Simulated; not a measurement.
# Alloy of ZnSe and BeSe (40 of 64 Zn sites exchanged), 128 atoms, part 2 of 2

PAW. The steps go on from the part before.

### Step 3. Single point with HSE06

File in.yaml:

```yaml
crystal:
  lattice:
    - [0.000000, 10.638279, 10.638279]
    - [10.638279, 0.000000, 10.638279]
    - [10.638279, 10.638279, 0.000000]
  atoms:
    - { symbol: Zn, position: [0.999043, 0.004891, 0.999840] }
    - { symbol: Zn, position: [0.247151, 0.254973, 0.252592] }
    - { symbol: Zn, position: [0.747884, 0.253286, 0.247597] }
    - { symbol: Zn, position: [0.249767, 0.743216, 0.255181] }
    - { symbol: Zn, position: [0.754226, 0.754701, 0.749922] }
    - { symbol: Zn, position: [0.997423, 0.999349, 0.254224] }
    - { symbol: Zn, position: [0.244881, 0.254413, 0.996712] }
    - { symbol: Zn, position: [0.253953, 0.744633, 0.998714] }
    - { symbol: Zn, position: [0.001386, 0.002050, 0.745053] }
    - { symbol: Zn, position: [0.499547, 0.003274, 0.749519] }
    - { symbol: Zn, position: [0.750811, 0.252600, 0.502415] }
    - { symbol: Zn, position: [0.008182, 0.499333, 0.746825] }
    - { symbol: Zn, position: [0.248519, 0.000832, 0.253038] }
    - { symbol: Zn, position: [0.505920, 0.250568, 0.000028] }
    - { symbol: Zn, position: [0.001605, 0.743840, 0.001357] }
    - { symbol: Zn, position: [0.749392, 0.495757, 0.747136] }
    - { symbol: Zn, position: [0.255233, 0.002172, 0.993160] }
    - { symbol: Zn, position: [0.748006, 0.999130, 0.001505] }
    - { symbol: Zn, position: [0.252158, 0.995591, 0.504364] }
    - { symbol: Zn, position: [0.747095, 0.501011, 0.006573] }
    - { symbol: Zn, position: [0.749871, 0.996824, 0.501749] }
    - { symbol: Zn, position: [0.504930, 0.747351, 0.251135] }
    - { symbol: Zn, position: [0.498748, 0.252668, 0.748827] }
    - { symbol: Zn, position: [0.497781, 0.750334, 0.747641] }
    - { symbol: Be, position: [0.506757, 0.993307, 0.000452] }
    - { symbol: Be, position: [0.000260, 0.500056, 0.003095] }
    - { symbol: Be, position: [0.998997, 0.998411, 0.502463] }
    - { symbol: Be, position: [0.496958, 0.496217, 0.005990] }
    - { symbol: Be, position: [0.500046, 0.002751, 0.494838] }
    - { symbol: Be, position: [0.002322, 0.499815, 0.494260] }
    - { symbol: Be, position: [0.245689, 0.253464, 0.743983] }
    - { symbol: Be, position: [0.497750, 0.501132, 0.498939] }
    - { symbol: Be, position: [0.749563, 0.746796, 0.255027] }
    - { symbol: Be, position: [0.752884, 0.253692, 0.746815] }
    - { symbol: Be, position: [0.253701, 0.744118, 0.746425] }
    - { symbol: Be, position: [0.504755, 0.996763, 0.252762] }
    - { symbol: Be, position: [0.750603, 0.249230, 0.000330] }
    - { symbol: Be, position: [0.997371, 0.499756, 0.252343] }
    - { symbol: Be, position: [0.248950, 0.253163, 0.501542] }
    - { symbol: Be, position: [0.496737, 0.496906, 0.252939] }
    - { symbol: Be, position: [0.751729, 0.748949, 0.001492] }
    - { symbol: Be, position: [0.247372, 0.743805, 0.507472] }
    - { symbol: Be, position: [0.498270, 0.501731, 0.747719] }
    - { symbol: Be, position: [0.751986, 0.749653, 0.492282] }
    - { symbol: Be, position: [0.000149, 0.253483, 0.996015] }
    - { symbol: Be, position: [0.743984, 0.997777, 0.251386] }
    - { symbol: Be, position: [0.997553, 0.255846, 0.498779] }
    - { symbol: Be, position: [0.249974, 0.495714, 0.253158] }
    - { symbol: Be, position: [0.502971, 0.745594, 0.003280] }
    - { symbol: Be, position: [0.250549, 0.005195, 0.742216] }
    - { symbol: Be, position: [0.491767, 0.254588, 0.497463] }
    - { symbol: Be, position: [0.751002, 0.503308, 0.250525] }
    - { symbol: Be, position: [0.754101, 0.997331, 0.753225] }
    - { symbol: Be, position: [0.002162, 0.745808, 0.499123] }
    - { symbol: Be, position: [0.249434, 0.503712, 0.747607] }
    - { symbol: Be, position: [0.503346, 0.746438, 0.500265] }
    - { symbol: Be, position: [0.995338, 0.256239, 0.250318] }
    - { symbol: Be, position: [0.250768, 0.500013, 0.998346] }
    - { symbol: Be, position: [0.499860, 0.250017, 0.252714] }
    - { symbol: Be, position: [0.995446, 0.744452, 0.255964] }
    - { symbol: Be, position: [0.002306, 0.250501, 0.746257] }
    - { symbol: Be, position: [0.250837, 0.497995, 0.499325] }
    - { symbol: Be, position: [0.749816, 0.503172, 0.497470] }
    - { symbol: Be, position: [0.003826, 0.749540, 0.747834] }
    - { symbol: Se, position: [0.062082, 0.075298, 0.060762] }
    - { symbol: Se, position: [0.553887, 0.054261, 0.072463] }
    - { symbol: Se, position: [0.068097, 0.547779, 0.069216] }
    - { symbol: Se, position: [0.056731, 0.073124, 0.550172] }
    - { symbol: Se, position: [0.315888, 0.314795, 0.319416] }
    - { symbol: Se, position: [0.550169, 0.563699, 0.070078] }
    - { symbol: Se, position: [0.554525, 0.071712, 0.553342] }
    - { symbol: Se, position: [0.817034, 0.322382, 0.305762] }
    - { symbol: Se, position: [0.068536, 0.563645, 0.549758] }
    - { symbol: Se, position: [0.308333, 0.805926, 0.328303] }
    - { symbol: Se, position: [0.301908, 0.321888, 0.801569] }
    - { symbol: Se, position: [0.563660, 0.561841, 0.561167] }
    - { symbol: Se, position: [0.812140, 0.812233, 0.309837] }
    - { symbol: Se, position: [0.819188, 0.298140, 0.816555] }
    - { symbol: Se, position: [0.301242, 0.822135, 0.802102] }
    - { symbol: Se, position: [0.822012, 0.815611, 0.818457] }
    - { symbol: Se, position: [0.051873, 0.073461, 0.320984] }
    - { symbol: Se, position: [0.310821, 0.323056, 0.056798] }
    - { symbol: Se, position: [0.560901, 0.064939, 0.311409] }
    - { symbol: Se, position: [0.820483, 0.306619, 0.052116] }
    - { symbol: Se, position: [0.063764, 0.559506, 0.311119] }
    - { symbol: Se, position: [0.324497, 0.807843, 0.060076] }
    - { symbol: Se, position: [0.070462, 0.070298, 0.802533] }
    - { symbol: Se, position: [0.308143, 0.315695, 0.562599] }
    - { symbol: Se, position: [0.566715, 0.550307, 0.315378] }
    - { symbol: Se, position: [0.805261, 0.803541, 0.072951] }
    - { symbol: Se, position: [0.572584, 0.056311, 0.819212] }
    - { symbol: Se, position: [0.816117, 0.321221, 0.566035] }
    - { symbol: Se, position: [0.066900, 0.566872, 0.817626] }
    - { symbol: Se, position: [0.318706, 0.797972, 0.565675] }
    - { symbol: Se, position: [0.552201, 0.553946, 0.822126] }
    - { symbol: Se, position: [0.820202, 0.801273, 0.555017] }
    - { symbol: Se, position: [0.048419, 0.317613, 0.066237] }
    - { symbol: Se, position: [0.326418, 0.059628, 0.310170] }
    - { symbol: Se, position: [0.568565, 0.315250, 0.069855] }
    - { symbol: Se, position: [0.804210, 0.058982, 0.308505] }
    - { symbol: Se, position: [0.058149, 0.808724, 0.075821] }
    - { symbol: Se, position: [0.063330, 0.314423, 0.560511] }
    - { symbol: Se, position: [0.315860, 0.548547, 0.317892] }
    - { symbol: Se, position: [0.569271, 0.810879, 0.053721] }
    - { symbol: Se, position: [0.305669, 0.072795, 0.800025] }
    - { symbol: Se, position: [0.554186, 0.319076, 0.552912] }
    - { symbol: Se, position: [0.811320, 0.563629, 0.313974] }
    - { symbol: Se, position: [0.805380, 0.071997, 0.805942] }
    - { symbol: Se, position: [0.061983, 0.810902, 0.562455] }
    - { symbol: Se, position: [0.313908, 0.560260, 0.812528] }
    - { symbol: Se, position: [0.567406, 0.816801, 0.550543] }
    - { symbol: Se, position: [0.813543, 0.561276, 0.812318] }
    - { symbol: Se, position: [0.327111, 0.059091, 0.057335] }
    - { symbol: Se, position: [0.802898, 0.069194, 0.070843] }
    - { symbol: Se, position: [0.049917, 0.318573, 0.316921] }
    - { symbol: Se, position: [0.314927, 0.547853, 0.069081] }
    - { symbol: Se, position: [0.317025, 0.069170, 0.562106] }
    - { symbol: Se, position: [0.551618, 0.315939, 0.315857] }
    - { symbol: Se, position: [0.816499, 0.567570, 0.067574] }
    - { symbol: Se, position: [0.817845, 0.054625, 0.571800] }
    - { symbol: Se, position: [0.054541, 0.803824, 0.319150] }
    - { symbol: Se, position: [0.065272, 0.303725, 0.813120] }
    - { symbol: Se, position: [0.311234, 0.561318, 0.562783] }
    - { symbol: Se, position: [0.567968, 0.813915, 0.318603] }
    - { symbol: Se, position: [0.571715, 0.321450, 0.803106] }
    - { symbol: Se, position: [0.816681, 0.566634, 0.549000] }
    - { symbol: Se, position: [0.072100, 0.805470, 0.803575] }
    - { symbol: Se, position: [0.559252, 0.807867, 0.823432] }
kpoints:
  mp_grid: { grid: [1, 1, 1] }
hamiltonian:
  xc: hse06
scf:
  occupations: { method: fermi_dirac, width: 0.01 }
output:
  forces: true
  eigenvalues: true
  populations: true
  eigenstates: { kpoints: [[0, 0, 0]], e_range: [-6.0, 6.0], localisation: true }
```

On the command line:

```console
$ dft run in.yaml --threads 8 --pin off --max-ram 118750MiB --runs-dir r --events-out ev --progress --plain --backend cuda --devices 0, --max-vram 170GiB
```

The log of this run was not kept. Its report gave:

| item | value |
| --- | --- |
| plane waves | 47183 |
| k points | 1 |
| bands | 836 |
| electrons | 1392 |
| SCF iterations | 22 |
| outer exchange loops | 3 |
| free energy (eV) | -433589.8115 |
| E at zero smearing (eV) | -433589.8115 |
| Fermi energy (eV) | 8.353 |
| largest force (eV/Å) | 0.197 on atom 113 |

It took 2.1 min on 1 × NVIDIA GB200 with 8 threads of Arm Neoverse-V2, shared host; peak host memory 11 GiB.

Spacing of the frontier levels at the Γ point alone: 3.45 eV (6.625 to 10.079 eV).

Frontier states and how far they spread:

| level (eV) | spin | filling | atoms sharing it | main element | its share | largest atom |
| --- | --- | --- | --- | --- | --- | --- |
| -0.41 | both | 2.00 | 50.8 | Se | 0.76 | – |
| -0.37 | both | 2.00 | 41.7 | Se | 0.76 | – |
| -0.02 | both | 2.00 | 71.0 | Se | 0.78 | – |
| -0.01 | both | 2.00 | 78.2 | Se | 0.78 | – |
| 0.00 | both | 2.00 | 67.3 | Se | 0.79 | – |
| 3.45 | both | 0.00 | 113.1 | Be | 0.41 | – |
| 3.48 | both | 0.00 | 112.3 | Be | 0.44 | – |
| 3.51 | both | 0.00 | 112.6 | Be | 0.44 | – |

On these atoms HSE06 leaves forces up to 0.20 eV/Å (on Se113), as they were relaxed at another level of theory (and may have been on other k points).

### Step 4. Single point with r²SCAN

in.yaml: that of step 3 with these lines changed.

```diff
@@ -137,3 +137,3 @@
 hamiltonian:
-  xc: hse06
+  xc: r2scan
 scf:
```

On the command line:

```console
$ dft run in.yaml --threads 8 --pin off --max-ram 118750MiB --runs-dir r --events-out ev --progress --plain --backend cuda --devices 0, --max-vram 170GiB
```

From the report of the run (the log itself wasn't saved):

```
                   item             value
            plane waves             61239
               k points                 1
                  bands               836
              electrons              1392
         SCF iterations                10
       free energy (eV)      -434258.5307
E at zero smearing (eV)      -434258.5307
      Fermi energy (eV)             8.485
   largest force (eV/Å)  0.100 on atom 69
```

Wall time 9.8 s (1 × NVIDIA GB200 with 8 threads of Arm Neoverse-V2, shared host); peak host memory 7.7 GiB.

Spacing of the frontier levels at the Γ point alone: 3.00 eV (6.983 to 9.986 eV).

The states next to the gap (eigenstates.tsv), from the top filled level:

| level (eV) | spin | filling | atoms sharing it | main element | its share | largest atom |
| --- | --- | --- | --- | --- | --- | --- |
| -0.39 | both | 2.00 | 51.8 | Se | 0.75 | – |
| -0.35 | both | 2.00 | 42.8 | Se | 0.75 | – |
| -0.03 | both | 2.00 | 68.3 | Se | 0.78 | – |
| -0.02 | both | 2.00 | 76.2 | Se | 0.78 | – |
| 0.00 | both | 2.00 | 64.2 | Se | 0.78 | – |
| 3.00 | both | 0.00 | 112.7 | Be | 0.40 | – |
| 3.03 | both | 0.00 | 112.7 | Be | 0.43 | – |
| 3.06 | both | 0.00 | 113.1 | Be | 0.44 | – |

On these atoms r²SCAN leaves forces up to 0.10 eV/Å (on Se69), as they were relaxed at another level of theory (and may have been on other k points).

### Step 5. Results

What follows sums up all 2 parts. Changes of volume or cell count from the first structure of part 1.

```
             level           time   k points  top filled to lowest empty (eV)
PBEsol, relaxation     10 s (GPU)  (½, ½, ½)                             3.01
             HSE06  2.1 min (GPU)          Γ                             3.45
            r²SCAN    9.8 s (GPU)          Γ                             3.00
```

```
     quantity                                                                         value
   relaxation                                              6 recorded steps, 9.01 eV gained
largest shift                                                0.27 Å (Se79 and others alike)
 relaxed cell  a = 15.045 Å, b = 15.045 Å, c = 15.045 Å, α = 60.00°, β = 60.00°, γ = 60.00°
   mean bonds                                                    Be–Se 2.246, Se–Zn 2.408 Å
```

**What this shows.** The relaxation lowers the energy by 9.01 eV; the largest shift is 0.27 Å (Se79 and others alike), while the volume changes by -0.1 %. The mean lengths of the listed bonds run from Be–Se 2.25 Å to Se–Zn 2.41 Å. At the same k points, r²SCAN gives a spacing 0.45 eV smaller than the 3.45 eV of HSE06. The relaxation ran on other k points, so part of any difference from the later rows can come from the mesh. Exact exchange costs time: HSE06 ran about 13 times as long as r²SCAN on the same kind of device. No spin–orbit coupling is included; with elements this heavy it would shift the edges. With one k point the spacing samples only the states that fold onto it, so it can exceed the gap over the zone.
